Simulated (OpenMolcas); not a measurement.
**A workflow on C7H14O (cis-3-methylcyclohexanol)**

Wanted: a single-point energy (HF/ANO-RCC-MB), then the vertical excitations (CASSCF(6,5)/ANO-RCC-VDZ), then the excited states (CASPT2(6,5)/ANO-RCC-VDZ) of C7H14O (cis-3-methylcyclohexanol). 

The calculation is run with OpenMolcas 26.06.

**1. The structure to begin with**

C7H14O has 22 atoms, charge 0, and is taken as a singlet. As SMILES, `C[C@@H]1CCC[C@H](O)C1`. Geometry: relaxed at GFN2-xTB. This is one conformer, not always the lowest.

Some bond lengths: C1–C2 1.526 Å, C2–C3 1.529 Å, C3–C4 1.526 Å, C4–C5 1.524 Å, C5–C6 1.527 Å, C6–O7 1.414 Å, C2–C8 1.529 Å, C6–C8 1.531 Å, C1–H9 1.088 Å, C1–H10 1.088 Å, C1–H11 1.088 Å, C2–H12 1.097 Å, C3–H13 1.092 Å, C3–H14 1.092 Å, C4–H15 1.091 Å, C4–H16 1.093 Å. Some angles: C1–C2–C3 111.1°, C1–C2–C8 110.7°, C3–C2–C8 109.6°, C2–C3–C4 110.9°, C3–C4–C5 110.6°, C4–C5–C6 110.6°, C5–C6–O7 107.7°, C5–C6–C8 110.1°, O7–C6–C8 111.8°, C2–C8–C6 111.2°.

**2. A single-point energy at HF/ANO-RCC-MB (DKH2) (run 1)**

File step1.inp:

```
&GATEWAY
Coord
22
angstrom
C        0.765960      -2.239860      -0.827940
C        0.120530      -1.095480      -0.051560
C       -1.087850      -0.534900      -0.802390
C       -1.728780       0.610480      -0.024230
C       -0.715070       1.719130       0.232410
C        0.495370       1.174850       0.987130
O        1.400550       2.244330       1.176080
C        1.130450       0.024060       0.202370
H        0.049500      -3.041450      -0.992160
H        1.614590      -2.645040      -0.281090
H        1.117450      -1.890710      -1.796550
H       -0.221050      -1.478740       0.917450
H       -0.764880      -0.172450      -1.780910
H       -1.820430      -1.328390      -0.964370
H       -2.576820       1.010890      -0.582630
H       -2.104240       0.234480       0.930560
H       -1.161790       2.526570       0.813410
H       -0.367460       2.140130      -0.712510
H        0.163980       0.795870       1.970380
H        2.205370       1.902620       1.580300
H        1.496420       0.412820      -0.750860
H        1.988180      -0.369220       0.757080
Basis
ANO-RCC-MB
Group
NoSym
&SEWARD
&SCF
PrOrbitals
0
```

The run is started by

```console
$ export MOLCAS_MEM=1860
$ pymolcas step1.inp > step1.log
```

Log:

```text
--- Start Module: gateway ---
[...]
--- Stop Module: gateway /rc=_RC_ALL_IS_WELL_ ---
--- Start Module: seward ---
[...]
      Basis functions           54
--- Stop Module: seward /rc=_RC_ALL_IS_WELL_ ---
[...]
--- Start Module: scf ---
[...]
       Convergence after   9 Iterations
[...]
::    Total SCF energy                               -347.8965384628
[...]
      Total spin, S                                     0.0000000000
[...]
      Total electronic charge=   64.000000
      Total            charge=   -0.000000
[...]
      Dipole Moment (debye):
      Origin of the operator (angstrom)=    0.0858    0.2619    0.1271
                   X=  7.7759E-02               Y= -1.8866E+00               Z=  2.8908E-01           Total=  1.9102E+00
      Quadrupole Moment (debye*angstrom):
[...]
--- Stop Module: scf /rc=_RC_ALL_IS_WELL_ ---
[...]
```

It took 16 s on 1 thread of Arm Neoverse V1, shared host; peak memory 0.41 GiB.

**3. The vertical excitations at CASSCF(6,5)/ANO-RCC-VDZ (DKH2, RICD fitting, 3 states averaged) (run 2)**

File step2.input:

```
>>> EXPORT MOLCAS_PRINT=2

&gateway
  coord
  22
  angstrom
  C        0.765960      -2.239860      -0.827940
  C        0.120530      -1.095480      -0.051560
  C       -1.087850      -0.534900      -0.802390
  C       -1.728780       0.610480      -0.024230
  C       -0.715070       1.719130       0.232410
  C        0.495370       1.174850       0.987130
  O        1.400550       2.244330       1.176080
  C        1.130450       0.024060       0.202370
  H        0.049500      -3.041450      -0.992160
  H        1.614590      -2.645040      -0.281090
  H        1.117450      -1.890710      -1.796550
  H       -0.221050      -1.478740       0.917450
  H       -0.764880      -0.172450      -1.780910
  H       -1.820430      -1.328390      -0.964370
  H       -2.576820       1.010890      -0.582630
  H       -2.104240       0.234480       0.930560
  H       -1.161790       2.526570       0.813410
  H       -0.367460       2.140130      -0.712510
  H        0.163980       0.795870       1.970380
  H        2.205370       1.902620       1.580300
  H        1.496420       0.412820      -0.750860
  H        1.988180      -0.369220       0.757080
  basis
  ANO-RCC-MB
  group
  NoSym

&seward

&rasscf
  fileorb
  $CurrDir/step1.ScfOrb
  spin
  1
  nactel
  6 0 0
  inactive
  29
  ras2
  5
  ciroot
  3 3 1
  orblisting
  Nothing
>>> COPY $Project.RunFile RUNFIL1
>>> COPY $Project.RasOrb INPORB

&gateway
  coord
  22
  angstrom
  C        0.765960      -2.239860      -0.827940
  C        0.120530      -1.095480      -0.051560
  C       -1.087850      -0.534900      -0.802390
  C       -1.728780       0.610480      -0.024230
  C       -0.715070       1.719130       0.232410
  C        0.495370       1.174850       0.987130
  O        1.400550       2.244330       1.176080
  C        1.130450       0.024060       0.202370
  H        0.049500      -3.041450      -0.992160
  H        1.614590      -2.645040      -0.281090
  H        1.117450      -1.890710      -1.796550
  H       -0.221050      -1.478740       0.917450
  H       -0.764880      -0.172450      -1.780910
  H       -1.820430      -1.328390      -0.964370
  H       -2.576820       1.010890      -0.582630
  H       -2.104240       0.234480       0.930560
  H       -1.161790       2.526570       0.813410
  H       -0.367460       2.140130      -0.712510
  H        0.163980       0.795870       1.970380
  H        2.205370       1.902620       1.580300
  H        1.496420       0.412820      -0.750860
  H        1.988180      -0.369220       0.757080
  basis
  ANO-RCC-VDZ
  group
  NoSym
  ricd

&seward
>>> COPY $Project.RunFile RUNFIL2

&expbas

&rasscf
  fileorb
  $Project.ExpOrb
  spin
  1
  nactel
  6 0 0
  inactive
  29
  ras2
  5
  ciroot
  3 3 1
  orblisting
  Nothing
  orbappear
  Compact
```

The run is started by

```console
$ export MOLCAS_MEM=1860
$ pymolcas step2.input > step2.log
```

Log, shortened:

```text
--- Start Module: gateway ---
[...]
      Basis functions           54
[...]
      Number of active orbitals                  5
[...]
      Spin quantum number                      0.0
[...]
      Active orbitals                            5
[...]
      Number of CSFs                            50
[...]
      Number of root(s) required                 3
[...]
      Convergence after 33 iterations
[...]
      printout of CI-coefficients larger than  0.05 for root  1
      energy=    -347.918439
      conf/sym  11111     Coeff  Weight
             1  22200  -0.98456 0.96936
             7  2u2d0   0.09264 0.00858
            17  u220d  -0.07098 0.00504
            30  ud2ud  -0.05832 0.00340
            38  02202   0.07439 0.00553
[...]
      Natural orbitals and occupation numbers for root  1
      sym 1:   1.978314   1.990095   1.998707   0.011400   0.021484
      Natural orbitals and occupation numbers for root  2
      sym 1:   1.970661   1.992750   1.000152   0.998185   0.038252
      Natural orbitals and occupation numbers for root  3
      sym 1:   1.953295   1.129614   1.998965   0.864672   0.053454
      ************************************************************************************************************************
      *                                                    Final results                                                     *
[...]
::    RASSCF root number  1 Total energy:   -347.91843917
::    RASSCF root number  2 Total energy:   -347.49505973
::    RASSCF root number  3 Total energy:   -347.39974193
[...]
      Basis functions          100
[...]
      Convergence after 28 iterations
[...]
      Natural orbitals and occupation numbers for root  1
      sym 1:   1.978466   1.998153   1.999539   0.001421   0.022421
      Natural orbitals and occupation numbers for root  2
      sym 1:   1.979020   1.999364   1.006132   0.993744   0.021740
      Natural orbitals and occupation numbers for root  3
      sym 1:   1.983540   1.102562   1.999624   0.896324   0.017949
      ************************************************************************************************************************
      *                                                    Final results                                                     *
[...]
::    RASSCF root number  1 Total energy:   -348.17754201
::    RASSCF root number  2 Total energy:   -347.94621106
::    RASSCF root number  3 Total energy:   -347.87271051
[...]
```

It took 32 s on 1 thread of Arm Neoverse V1, shared host; peak memory 0.41 GiB.

The roots found:

| excited state | energy (eV) |
| --- | --- |
| 1 | 6.295 |
| 2 | 8.295 |

**4. The excited states at CASPT2(6,5)/ANO-RCC-VDZ (DKH2, RICD fitting, ipea shift 0.25 Eh, pt2 variant MS, 3 states averaged) (run 3)**

File step3.inp:

```
>>> EXPORT MOLCAS_PRINT=2

&GATEWAY
 Coord
 22
 angstrom
 C        0.765960      -2.239860      -0.827940
 C        0.120530      -1.095480      -0.051560
 C       -1.087850      -0.534900      -0.802390
 C       -1.728780       0.610480      -0.024230
 C       -0.715070       1.719130       0.232410
 C        0.495370       1.174850       0.987130
 O        1.400550       2.244330       1.176080
 C        1.130450       0.024060       0.202370
 H        0.049500      -3.041450      -0.992160
 H        1.614590      -2.645040      -0.281090
 H        1.117450      -1.890710      -1.796550
 H       -0.221050      -1.478740       0.917450
 H       -0.764880      -0.172450      -1.780910
 H       -1.820430      -1.328390      -0.964370
 H       -2.576820       1.010890      -0.582630
 H       -2.104240       0.234480       0.930560
 H       -1.161790       2.526570       0.813410
 H       -0.367460       2.140130      -0.712510
 H        0.163980       0.795870       1.970380
 H        2.205370       1.902620       1.580300
 H        1.496420       0.412820      -0.750860
 H        1.988180      -0.369220       0.757080
 Basis=ANO-RCC-VDZ
 Group=NoSym
 RICD

&SEWARD

&RASSCF
 FileOrb=$CurrDir/step2.RasOrb
 Spin=1
 Nactel=6 0 0
 Inactive=29
 Ras2=5
 CIRoot=3 3 1
 OrbListing=Nothing
 OrbAppear=Compact

&CASPT2
 Multistate=all
 Imaginary=0.2

&RASSI
 NrOfJobIphs=1 all
 IphNames
 JOBMIX
 EJob
```

The run is started by

```console
$ export MOLCAS_MEM=1860
$ pymolcas step3.inp > step3.log
```

Log, shortened:

```text
--- Start Module: gateway ---
[...]
--- Stop Module: gateway /rc=_RC_ALL_IS_WELL_ ---
[...]
      Basis functions          100
[...]
      Number of active orbitals                  5
[...]
      Spin quantum number                      0.0
[...]
      Active orbitals                            5
[...]
      Number of CSFs                            50
[...]
      Number of root(s) required                 3
[...]
      Convergence after  4 iterations
[...]
      printout of CI-coefficients larger than  0.05 for root  1
      energy=    -348.177542
      conf/sym  11111     Coeff  Weight
             1  22200  -0.98605 0.97229
             7  2u2d0   0.07439 0.00553
            17  u220d  -0.08686 0.00754
            38  02202   0.07722 0.00596
[...]
      Natural orbitals and occupation numbers for root  1
      sym 1:   1.978466   1.998153   1.999539   0.001421   0.022421
      Natural orbitals and occupation numbers for root  2
      sym 1:   1.979020   1.999364   1.006125   0.993752   0.021740
      Natural orbitals and occupation numbers for root  3
      sym 1:   1.983540   1.102558   1.999624   0.896329   0.017949
      ************************************************************************************************************************
      *                                                    Final results                                                     *
[...]
::    RASSCF root number  1 Total energy:   -348.17754160
::    RASSCF root number  2 Total energy:   -347.94621126
[...]
      Dipole Moment (debye):
      Origin of the operator (angstrom)=    0.0858    0.2619    0.1271
                   X= -5.5171E+00               Y= -2.0099E+00               Z= -3.1938E+00           Total=  6.6842E+00
      Quadrupole Moment (debye*angstrom):
[...]
::    MS-CASPT2 Root  3     Total energy:   -348.60395556
[...]
::    RASSI State    1     Total energy:    -348.92423047926775
::    RASSI State    2     Total energy:    -348.67108688627661
::    RASSI State    3     Total energy:    -348.60395556473122
[...]
  SPIN-FREE ENERGIES:
  (Shifted by EMIN (a.u.) =       -348.9242304793)
 SF State       Relative EMIN(au)   Rel lowest level(eV)    D:o, cm**(-1)
     1             0.0000000000        0.0000000000              0.0000
     2             0.2531435930        6.8883880846          55558.5968
     3             0.3202749145        8.7151244044          70292.2188
[...]
--- Stop Module: rassi /rc=_RC_ALL_IS_WELL_ ---
[...]
```

Wall time 17 s (1 thread of Arm Neoverse V1, shared host); peak memory 0.088 GiB.

The roots found:

| excited state | energy (eV) | strength |
| --- | --- | --- |
| 1 | 6.888 | 0.0142 |
| 2 | 8.715 | 0.0520 |

**5. Summary of results**

```
                                                                         quantity          value
                                               run 1, HF/ANO-RCC-MB: total energy  -347.89654 Eh
                                              run 1, HF/ANO-RCC-MB: dipole moment         1.91 D
                                                run 1, HF/ANO-RCC-MB: HOMO energy      -12.44 eV
                                                run 1, HF/ANO-RCC-MB: LUMO energy       10.64 eV
                                              run 1, HF/ANO-RCC-MB: HOMO–LUMO gap       23.08 eV
                  run 2, CASSCF(6,5)/ANO-RCC-VDZ: energy of the lowest of 3 roots  -348.17754 Eh
                   run 2, CASSCF(6,5)/ANO-RCC-VDZ: dipole moment (CASSCF density)         2.92 D
run 2, CASSCF(6,5)/ANO-RCC-VDZ: lowest excitation energy within this active space        6.29 eV
                  run 3, CASPT2(6,5)/ANO-RCC-VDZ: energy of the lowest of 3 roots  -348.92423 Eh
                   run 3, CASPT2(6,5)/ANO-RCC-VDZ: dipole moment (CASSCF density)         2.92 D
run 3, CASPT2(6,5)/ANO-RCC-VDZ: lowest excitation energy within this active space        6.89 eV
```

**Reading.** The orbitals (run 2, CASSCF(6,5)/ANO-RCC-VDZ) are averaged over several states, so each root lies above its own optimum (it can stand above Hartree-Fock), and forces and dipoles share that bias. The basis has no diffuse functions, so Rydberg states are missing or pushed up, and the true lowest state may lie lower. The orbitals (run 3, CASPT2(6,5)/ANO-RCC-VDZ) are averaged over several states, so each root lies above its own optimum (it can stand above Hartree-Fock), and forces and dipoles share that bias. The brightest of the 2 transitions from the ground state lies at 8.72 eV (142 nm, f = 0.052); the lowest, at 6.89 eV, has f = 0.014.
